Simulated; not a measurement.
# BiPt (rocksalt): from the first guess to the electronic structure

Aim: bring BiPt (rocksalt) to zero pressure, then compute its bands, density of states and charges. The start comes from a prototype table, not from a measured structure.

Program: an electronic-structure code. Level of theory: DFT r²SCAN, scalar-relativistic, plane waves, PAW (the target; the first runs use scalar-relativistic PBE). These are calculated values, not measurements.

3 further runs of the same task are left out: 2 that didn't finish, 1 set aside as unsound or not needed. Runs told in other sessions of the task aren't counted.

## 1. The structure to begin with

The structure is cubic, space group Fm-3m (No. 225). Conventional cell: a = 5.608 Å, b = 5.608 Å, c = 5.608 Å, α = 90.00°, β = 90.00°, γ = 90.00°. Pt (site symmetry m-3m) is surrounded by 6 Bi at 2.80 Å. Bi (site symmetry m-3m) is surrounded by 6 Pt at 2.80 Å.

As a file:

```cif
data_structure
_symmetry_space_group_name_H-M 'Fm-3m'
_symmetry_Int_Tables_number 225
_cell_length_a 5.6083
_cell_length_b 5.6083
_cell_length_c 5.6083
_cell_angle_alpha 90.000
_cell_angle_beta 90.000
_cell_angle_gamma 90.000
_cell_volume 176.40
loop_
_atom_site_label
_atom_site_type_symbol
_atom_site_symmetry_multiplicity
_atom_site_Wyckoff_symbol
_atom_site_fract_x
_atom_site_fract_y
_atom_site_fract_z
_atom_site_occupancy
Pt1 Pt 4 b 0.50000 0.00000 0.00000 1
Bi1 Bi 4 a 0.00000 0.00000 0.00000 1
```

## 2. At the starting volume (PBE, 6×6×6 mesh)

Input file input.yaml:

```yaml
crystal:
  lattice:
    - [0.0, 2.8041604816, 2.8041604816]
    - [2.8041604816, 0.0, 2.8041604816]
    - [2.8041604816, 2.8041604816, 0.0]
  atoms:
    - { symbol: Pt, position: [0.5, 0.5, 0.5] }
    - { symbol: Bi, position: [0.0, 0.0, 0.0] }
basis:
  ecutwfc: 420
  ecutrho_ratio: 4
kpoints:
  mp_grid: { grid: [6, 6, 6] }
hamiltonian:
  xc: pbe
scf:
  occupations: { method: gaussian, width: 0.05 }
output:
  forces: true
  stress: true
  eigenvalues: true
```

Run with:

```console
> dft run input.yaml --threads 2 --pin off --max-ram 2662MiB --backend cpu --events-out ev --progress --plain --runs-dir out
```

What it wrote, cut to the lines that bear on the results:

```text
Warning: RAYON_NUM_THREADS=2 ignored (pool sized by the plan → 2); use --threads N
[...]
Pseudopotentials: kind: paw
Pseudopotential: Pt, paw, valence charge 18, recommended cutoff 420 eV (normal), Pt.paw
Pseudopotential: Bi, paw, valence charge 15, recommended cutoff 420 eV (normal), Bi.paw
Functional definition: PBE
[...]
Crystal: 2 atoms, lattice volume = 44.100 Å³
Basis set: ecut = 420 eV, 869 PW (Γ), exchange–correlation on 54×54×54 points (8 copies of the dense FFT grid, shifted against one another)
Bands: 21, of which v1, the nominal top of the filled ones, is band 17 counted from 1 (16 counted from 0)
Symmetry: 48 space group operations
Space group: Fm-3m (ITA 225), of the structure as read, at distance tolerance 3.5e-5 Å
k-points: 16 of 216
[...]
SCF iter   1: F=—  HF=-24919.636091 eV  |F-HF|=—  |Δ(HF+E_count)|=         —  Δρ=2.22e-3  dr2=3.44e-3  ethr=1.77e-3  ⟨swp⟩=5.9  Hψ=1441  notcnv=0
[...]
SCF iter   6: F=-24919.636862 eV  HF=-24919.636862 eV  |F-HF|=8.73e-11  |Δ(HF+E_count)|=   1.27e-8  Δρ=9.07e-7  dr2=2.07e-10  ethr=4.09e-11  ⟨swp⟩=3.9  Hψ=1333  notcnv=0
[...]
SCF converged after 6 iterations
Free energy (F): -24919.636862 eV
[...]
E sigma→0 (E₀):  -24919.635425 eV
Entropy (-TS):   -0.002874 eV (-1.437 meV/atom)
Fermi energy:    16.297368 eV
[...]
--- Forces (eV/Å), atoms counted from 1 ---
  atom   1  Pt     0.00000000    -0.00000000     0.00000000
  atom   2  Bi    -0.00000000    -0.00000000    -0.00000000
[...]
--- Stress (GPa, compression-positive) ---
        8.400014       0.000000       0.000000
        0.000000       8.400014      -0.000000
       -0.000000      -0.000000       8.400014
  P = ⅓ Tr σ = 8.4000 GPa (84.000 kbar)
--- Band table (eV; the first three rows and the last of 16) ---
  k-point 0: bands = ["-81.7634", "-36.0446", "-36.0446", "-36.0446", "-6.7318", "-6.7318", "-6.6822", "-6.6822", "-6.6822", "2.9902", "13.1424", "13.1424", "13.1424", "13.3429", "13.3429", "17.8410", "17.8410", "17.8410", "19.3205", "23.6303", "26.2853"]
[...]
```

Wall time 0.55 s (2 threads of Arm Neoverse V2, shared host); peak memory 0.29 GiB.

This gives: volume 22.050 Å³/atom, pressure 8.40 GPa, metallic.

## 3. Stepping to 23.285 Å³/atom (PBE, 6×6×6 mesh)

Edit input.yaml of step 2 so:

```diff
@@ -2,5 +2,5 @@
   lattice:
-    - [0.0, 2.8041604816, 2.8041604816]
-    - [2.8041604816, 0.0, 2.8041604816]
-    - [2.8041604816, 2.8041604816, 0.0]
+    - [0.0, 2.8555571094, 2.8555571094]
+    - [2.8555571094, 0.0, 2.8555571094]
+    - [2.8555571094, 2.8555571094, 0.0]
   atoms:
```

Run with:

```console
> dft run input.yaml --threads 2 --pin off --max-ram 2662MiB --backend cpu --events-out ev --progress --plain --runs-dir out
```

What it wrote, cut to the lines that bear on the results:

```text
Warning: RAYON_NUM_THREADS=2 ignored (pool sized by the plan → 2); use --threads N
[...]
Pseudopotentials: kind: paw
Pseudopotential: Pt, paw, valence charge 18, recommended cutoff 420 eV (normal), Pt.paw
Pseudopotential: Bi, paw, valence charge 15, recommended cutoff 420 eV (normal), Bi.paw
Functional definition: PBE
[...]
Crystal: 2 atoms, lattice volume = 46.570 Å³
Basis set: ecut = 420 eV, 941 PW (Γ), exchange–correlation on 54×54×54 points (8 copies of the dense FFT grid, shifted against one another)
Bands: 21, of which v1, the nominal top of the filled ones, is band 17 counted from 1 (16 counted from 0)
Symmetry: 48 space group operations
Space group: Fm-3m (ITA 225), of the structure as read, at distance tolerance 3.6e-5 Å
k-points: 16 of 216
[...]
SCF iter   1: F=—  HF=-24919.714499 eV  |F-HF|=—  |Δ(HF+E_count)|=         —  Δρ=2.25e-3  dr2=3.69e-3  ethr=1.77e-3  ⟨swp⟩=5.9  Hψ=1436  notcnv=0
[...]
SCF iter   6: F=-24919.715261 eV  HF=-24919.715261 eV  |F-HF|=3.38e-9  |Δ(HF+E_count)|=   3.09e-8  Δρ=2.50e-6  dr2=2.23e-9  ethr=7.50e-11  ⟨swp⟩=4.6  Hψ=1333  notcnv=0
[...]
SCF converged after 6 iterations
Free energy (F): -24919.715261 eV
[...]
E sigma→0 (E₀):  -24919.713360 eV
Entropy (-TS):   -0.003801 eV (-1.901 meV/atom)
Fermi energy:    15.082924 eV
[...]
--- Forces (eV/Å), atoms counted from 1 ---
  atom   1  Pt     0.00000000     0.00000000    -0.00000000
  atom   2  Bi    -0.00000000     0.00000000     0.00000000
[...]
--- Stress (GPa, compression-positive) ---
        2.095151       0.000000       0.000000
       -0.000000       2.095151      -0.000000
        0.000000       0.000000       2.095151
  P = ⅓ Tr σ = 2.0952 GPa (20.952 kbar)
--- Band table (eV; the first three rows and the last of 16) ---
  k-point 0: bands = ["-82.7621", "-37.0319", "-37.0319", "-37.0319", "-7.8075", "-7.8075", "-7.7698", "-7.7698", "-7.7698", "2.2481", "12.2253", "12.2253", "12.2253", "12.3749", "12.3749", "16.6018", "16.6018", "16.6018", "17.6426", "22.6356", "24.9244"]
[...]
```

Wall time 0.56 s (2 threads of Arm Neoverse V2, shared host); peak memory 0.3 GiB.

In short: volume 23.285 Å³/atom, pressure 2.10 GPa, no gap.

## 4. Next volume: 23.792 Å³/atom (PBE, 6×6×6 mesh)

Edit input.yaml of step 3 so:

```diff
@@ -2,5 +2,5 @@
   lattice:
-    - [0.0, 2.8555571094, 2.8555571094]
-    - [2.8555571094, 0.0, 2.8555571094]
-    - [2.8555571094, 2.8555571094, 0.0]
+    - [0.0, 2.8761241286, 2.8761241286]
+    - [2.8761241286, 0.0, 2.8761241286]
+    - [2.8761241286, 2.8761241286, 0.0]
   atoms:
```

Run with:

```console
> dft run input.yaml --threads 2 --pin off --max-ram 2662MiB --backend cpu --events-out ev --progress --plain --runs-dir out
```

What it wrote, cut to the lines that bear on the results:

```text
Warning: RAYON_NUM_THREADS=2 ignored (pool sized by the plan → 2); use --threads N
[...]
Pseudopotentials: kind: paw
Pseudopotential: Pt, paw, valence charge 18, recommended cutoff 420 eV (normal), Pt.paw
Pseudopotential: Bi, paw, valence charge 15, recommended cutoff 420 eV (normal), Bi.paw
Functional definition: PBE
[...]
Crystal: 2 atoms, lattice volume = 47.583 Å³
Basis set: ecut = 420 eV, 941 PW (Γ), exchange–correlation on 60×60×60 points (8 copies of the dense FFT grid, shifted against one another)
Bands: 21, of which v1, the nominal top of the filled ones, is band 17 counted from 1 (16 counted from 0)
Symmetry: 48 space group operations
Space group: Fm-3m (ITA 225), of the structure as read, at distance tolerance 3.6e-5 Å
k-points: 16 of 216
[...]
SCF iter   1: F=—  HF=-24919.721443 eV  |F-HF|=—  |Δ(HF+E_count)|=         —  Δρ=2.54e-3  dr2=4.62e-3  ethr=1.77e-3  ⟨swp⟩=6.0  Hψ=1444  notcnv=0
[...]
SCF iter   6: F=-24919.722065 eV  HF=-24919.722065 eV  |F-HF|=6.72e-9  |Δ(HF+E_count)|=   2.91e-8  Δρ=3.27e-6  dr2=4.49e-9  ethr=1.32e-10  ⟨swp⟩=4.8  Hψ=1383  notcnv=0
[...]
SCF converged after 6 iterations
Free energy (F): -24919.722065 eV
[...]
E sigma→0 (E₀):  -24919.719933 eV
Entropy (-TS):   -0.004265 eV (-2.132 meV/atom)
Fermi energy:    14.621504 eV
[...]
--- Forces (eV/Å), atoms counted from 1 ---
  atom   1  Pt     0.00000000     0.00000000    -0.00000000
  atom   2  Bi    -0.00000000     0.00000000     0.00000000
[...]
--- Stress (GPa, compression-positive) ---
        0.120722       0.000000      -0.000000
        0.000000       0.120722      -0.000000
        0.000000      -0.000000       0.120722
  P = ⅓ Tr σ = 0.1207 GPa (1.207 kbar)
--- Band table (eV; the first three rows and the last of 16) ---
  k-point 0: bands = ["-83.1487", "-37.4138", "-37.4138", "-37.4138", "-8.2180", "-8.2180", "-8.1845", "-8.1845", "-8.1845", "1.9631", "11.8726", "11.8726", "11.8726", "12.0041", "12.0041", "16.1313", "16.1313", "16.1313", "17.0095", "22.2536", "24.4033"]
[...]
```

It took 0.59 s on 2 threads of Arm Neoverse V2, shared host; peak memory 0.3 GiB.

This gives: volume 23.792 Å³/atom, pressure 0.12 GPa, no gap.

## 5. First run at r²SCAN

Edit input.yaml of step 4 so:

```diff
@@ -9,8 +9,8 @@
 basis:
-  ecutwfc: 420
+  ecutwfc: 500
   ecutrho_ratio: 4
 kpoints:
-  mp_grid: { grid: [6, 6, 6] }
+  mp_grid: { grid: [10, 10, 10] }
 hamiltonian:
-  xc: pbe
+  xc: r2scan
 scf:
```

Run with:

```console
> dft run input.yaml --threads 2 --pin off --max-ram 2662MiB --backend cpu --events-out ev --progress --plain --runs-dir out
```

What it wrote, cut to the lines that bear on the results:

```text
Warning: RAYON_NUM_THREADS=2 ignored (pool sized by the plan → 2); use --threads N
[...]
Pseudopotentials: kind: paw
Pseudopotential: Pt, paw, valence charge 18, recommended cutoff 500 eV (meta_gga), Pt.paw
Pseudopotential: Bi, paw, valence charge 15, recommended cutoff 500 eV (meta_gga), Bi.paw
Functional definition: r2SCAN
[...]
Crystal: 2 atoms, lattice volume = 47.583 Å³
Basis set: ecut = 500 eV, 1243 PW (Γ), exchange–correlation on 120×120×120 points (64 copies of the dense FFT grid, shifted against one another)
Bands: 21, of which v1, the nominal top of the filled ones, is band 17 counted from 1 (16 counted from 0)
Symmetry: 48 space group operations
Space group: Fm-3m (ITA 225), of the structure as read, at distance tolerance 3.6e-5 Å
k-points: 47 of 1000
[...]
SCF iter   1: F=—  HF=-24948.059228 eV  |F-HF|=—  |Δ(HF+E_count)|=         —  Δρ=8.69e-3  dr2=5.13e-2  dr2_τ=1.60e-2  ethr=1.77e-3  ⟨swp⟩=6.0  Hψ=4276  notcnv=0
[...]
SCF iter   6: F=-24948.064636 eV  HF=-24948.064636 eV  |F-HF|=5.32e-8  |Δ(HF+E_count)|=   1.21e-6  Δρ=1.27e-5  dr2=8.59e-8  dr2_τ=1.48e-8  ethr=3.03e-10  ⟨swp⟩=8.7  Hψ=5262  notcnv=0
[...]
SCF converged after 6 iterations
Free energy (F): -24948.064636 eV
[...]
E sigma→0 (E₀):  -24948.063871 eV
Entropy (-TS):   -0.001530 eV (-0.765 meV/atom)
Fermi energy:    14.546956 eV
[...]
--- Forces (eV/Å), atoms counted from 1 ---
  atom   1  Pt     0.00000000    -0.00000000    -0.00000000
  atom   2  Bi    -0.00000000    -0.00000000    -0.00000000
[...]
--- Stress (GPa, compression-positive) ---
       -3.332007       0.000000      -0.000000
        0.000000      -3.332007      -0.000000
        0.000000      -0.000000      -3.332007
  P = ⅓ Tr σ = -3.3320 GPa (-33.320 kbar)
--- Band table (eV; the first three rows and the last of 47) ---
  k-point 0: bands = ["-85.3797", "-39.0441", "-39.0441", "-39.0441", "-9.1843", "-9.1843", "-9.1458", "-9.1458", "-9.1458", "1.3564", "11.5529", "11.5529", "11.5529", "11.7345", "11.7345", "15.9999", "15.9999", "15.9999", "17.2083", "22.7159", "24.7072"]
[...]
```

Wall time 2.8 s (2 threads of Arm Neoverse V2, shared host); peak memory 0.46 GiB.

In short: volume 23.792 Å³/atom, pressure -3.33 GPa, a metal on this mesh.

## 6. Next volume: 23.263 Å³/atom

Edit input.yaml of step 5 so:

```diff
@@ -2,5 +2,5 @@
   lattice:
-    - [0.0, 2.8761241286, 2.8761241286]
-    - [2.8761241286, 0.0, 2.8761241286]
-    - [2.8761241286, 2.8761241286, 0.0]
+    - [0.0, 2.8546683211, 2.8546683211]
+    - [2.8546683211, 0.0, 2.8546683211]
+    - [2.8546683211, 2.8546683211, 0.0]
   atoms:
```

Run with:

```console
> dft run input.yaml --threads 2 --pin off --max-ram 2662MiB --backend cpu --events-out ev --progress --plain --runs-dir out
```

What it wrote, cut to the lines that bear on the results:

```text
Warning: RAYON_NUM_THREADS=2 ignored (pool sized by the plan → 2); use --threads N
[...]
Pseudopotentials: kind: paw
Pseudopotential: Pt, paw, valence charge 18, recommended cutoff 500 eV (meta_gga), Pt.paw
Pseudopotential: Bi, paw, valence charge 15, recommended cutoff 500 eV (meta_gga), Bi.paw
Functional definition: r2SCAN
[...]
Crystal: 2 atoms, lattice volume = 46.526 Å³
Basis set: ecut = 500 eV, 1243 PW (Γ), exchange–correlation on 120×120×120 points (64 copies of the dense FFT grid, shifted against one another)
Bands: 21, of which v1, the nominal top of the filled ones, is band 17 counted from 1 (16 counted from 0)
Symmetry: 48 space group operations
Space group: Fm-3m (ITA 225), of the structure as read, at distance tolerance 3.6e-5 Å
k-points: 47 of 1000
[...]
SCF iter   1: F=—  HF=-24948.072066 eV  |F-HF|=—  |Δ(HF+E_count)|=         —  Δρ=8.60e-3  dr2=4.79e-2  dr2_τ=1.67e-2  ethr=1.77e-3  ⟨swp⟩=6.0  Hψ=4284  notcnv=0
[...]
SCF iter   7: F=-24948.079676 eV  HF=-24948.079676 eV  |F-HF|=4.81e-9  |Δ(HF+E_count)|=   3.58e-9  Δρ=5.17e-6  dr2=1.45e-8  dr2_τ=1.41e-9  ethr=3.03e-10  ⟨swp⟩=7.9  Hψ=4744  notcnv=0
[...]
SCF converged after 7 iterations
Free energy (F): -24948.079676 eV
[...]
E sigma→0 (E₀):  -24948.078706 eV
Entropy (-TS):   -0.001942 eV (-0.971 meV/atom)
Fermi energy:    15.013918 eV
[...]
--- Forces (eV/Å), atoms counted from 1 ---
  atom   1  Pt     0.00000000     0.00000000    -0.00000000
  atom   2  Bi    -0.00000000     0.00000000     0.00000000
[...]
--- Stress (GPa, compression-positive) ---
       -1.193754       0.000000      -0.000000
        0.000000      -1.193754      -0.000000
        0.000000      -0.000000      -1.193754
  P = ⅓ Tr σ = -1.1938 GPa (-11.938 kbar)
--- Band table (eV; the first three rows and the last of 47) ---
  k-point 0: bands = ["-84.9872", "-38.6554", "-38.6554", "-38.6554", "-8.7508", "-8.7508", "-8.7076", "-8.7076", "-8.7076", "1.6514", "11.9137", "11.9137", "11.9137", "12.1143", "12.1143", "16.4958", "16.4958", "16.4958", "17.8838", "23.1232", "25.2547"]
[...]
```

It took 3 s on 2 threads of Arm Neoverse V2, shared host; peak memory 0.46 GiB.

In short: volume 23.263 Å³/atom, pressure -1.19 GPa, no gap.

## 7. Next volume: 22.994 Å³/atom

Edit input.yaml of step 6 so:

```diff
@@ -2,5 +2,5 @@
   lattice:
-    - [0.0, 2.8546683211, 2.8546683211]
-    - [2.8546683211, 0.0, 2.8546683211]
-    - [2.8546683211, 2.8546683211, 0.0]
+    - [0.0, 2.8436335378, 2.8436335378]
+    - [2.8436335378, 0.0, 2.8436335378]
+    - [2.8436335378, 2.8436335378, 0.0]
   atoms:
```

Run with:

```console
> dft run input.yaml --threads 2 --pin off --max-ram 2662MiB --backend cpu --events-out ev --progress --plain --runs-dir out
```

What it wrote, cut to the lines that bear on the results:

```text
Warning: RAYON_NUM_THREADS=2 ignored (pool sized by the plan → 2); use --threads N
[...]
Pseudopotentials: kind: paw
Pseudopotential: Pt, paw, valence charge 18, recommended cutoff 500 eV (meta_gga), Pt.paw
Pseudopotential: Bi, paw, valence charge 15, recommended cutoff 500 eV (meta_gga), Bi.paw
Functional definition: r2SCAN
[...]
Crystal: 2 atoms, lattice volume = 45.989 Å³
Basis set: ecut = 500 eV, 1211 PW (Γ), exchange–correlation on 120×120×120 points (64 copies of the dense FFT grid, shifted against one another)
Bands: 21, of which v1, the nominal top of the filled ones, is band 17 counted from 1 (16 counted from 0)
Symmetry: 48 space group operations
Space group: Fm-3m (ITA 225), of the structure as read, at distance tolerance 3.6e-5 Å
k-points: 47 of 1000
[...]
SCF iter   1: F=—  HF=-24948.072694 eV  |F-HF|=—  |Δ(HF+E_count)|=         —  Δρ=8.54e-3  dr2=4.59e-2  dr2_τ=1.70e-2  ethr=1.77e-3  ⟨swp⟩=6.0  Hψ=4290  notcnv=0
[...]
SCF iter   7: F=-24948.081731 eV  HF=-24948.081731 eV  |F-HF|=4.78e-9  |Δ(HF+E_count)|=   1.32e-9  Δρ=5.29e-6  dr2=1.51e-8  dr2_τ=1.42e-9  ethr=3.03e-10  ⟨swp⟩=8.0  Hψ=4759  notcnv=0
[...]
SCF converged after 7 iterations
Free energy (F): -24948.081731 eV
[...]
E sigma→0 (E₀):  -24948.080687 eV
Entropy (-TS):   -0.002087 eV (-1.044 meV/atom)
Fermi energy:    15.260326 eV
[...]
--- Forces (eV/Å), atoms counted from 1 ---
  atom   1  Pt     0.00000000    -0.00000000     0.00000000
  atom   2  Bi    -0.00000000     0.00000000     0.00000000
[...]
--- Stress (GPa, compression-positive) ---
       -0.027561      -0.000000      -0.000000
        0.000000      -0.027561      -0.000000
       -0.000000       0.000000      -0.027561
  P = ⅓ Tr σ = -0.0276 GPa (-0.276 kbar)
--- Band table (eV; the first three rows and the last of 47) ---
  k-point 0: bands = ["-84.7830", "-38.4532", "-38.4532", "-38.4532", "-8.5230", "-8.5230", "-8.4772", "-8.4772", "-8.4772", "1.8059", "12.1019", "12.1019", "12.1019", "12.3130", "12.3130", "16.7568", "16.7568", "16.7568", "18.2411", "23.3366", "25.5420"]
[...]
```

Run time: 2.6 s. Hardware: 2 threads of Arm Neoverse V2, shared host; peak memory 0.46 GiB.

This gives: volume 22.994 Å³/atom, pressure -0.03 GPa, no gap.

## 8. The volume search in one table

| step | level | mesh | relaxed | volume (Å³/atom) | pressure (GPa) |
| --- | --- | --- | --- | --- | --- |
| 2 | PBE | 6×6×6 | nothing | 22.050 | 8.40 |
| 3 | PBE | 6×6×6 | nothing | 23.285 | 2.10 |
| 4 | PBE | 6×6×6 | nothing | 23.792 | 0.12 |
| 5 | r²SCAN | 10×10×10 | nothing | 23.792 | -3.33 |
| 6 | r²SCAN | 10×10×10 | nothing | 23.263 | -1.19 |
| 7 | r²SCAN | 10×10×10 | nothing | 22.994 | -0.03 |

The cell before and after:

| cell as typed | before | after | change |
| --- | --- | --- | --- |
| a (Å) | 3.966 | 4.022 | +1.4 % |
| b (Å) | 3.966 | 4.022 | +1.4 % |
| c (Å) | 3.966 | 4.022 | +1.4 % |
| volume (Å³/atom) | 22.050 | 22.994 | +4.3 % |
| shortest distance (Å) | 2.804 | 2.844 | +1.4 % |
| space group | Fm-3m | Fm-3m | same |

[end of part 1 of 2]
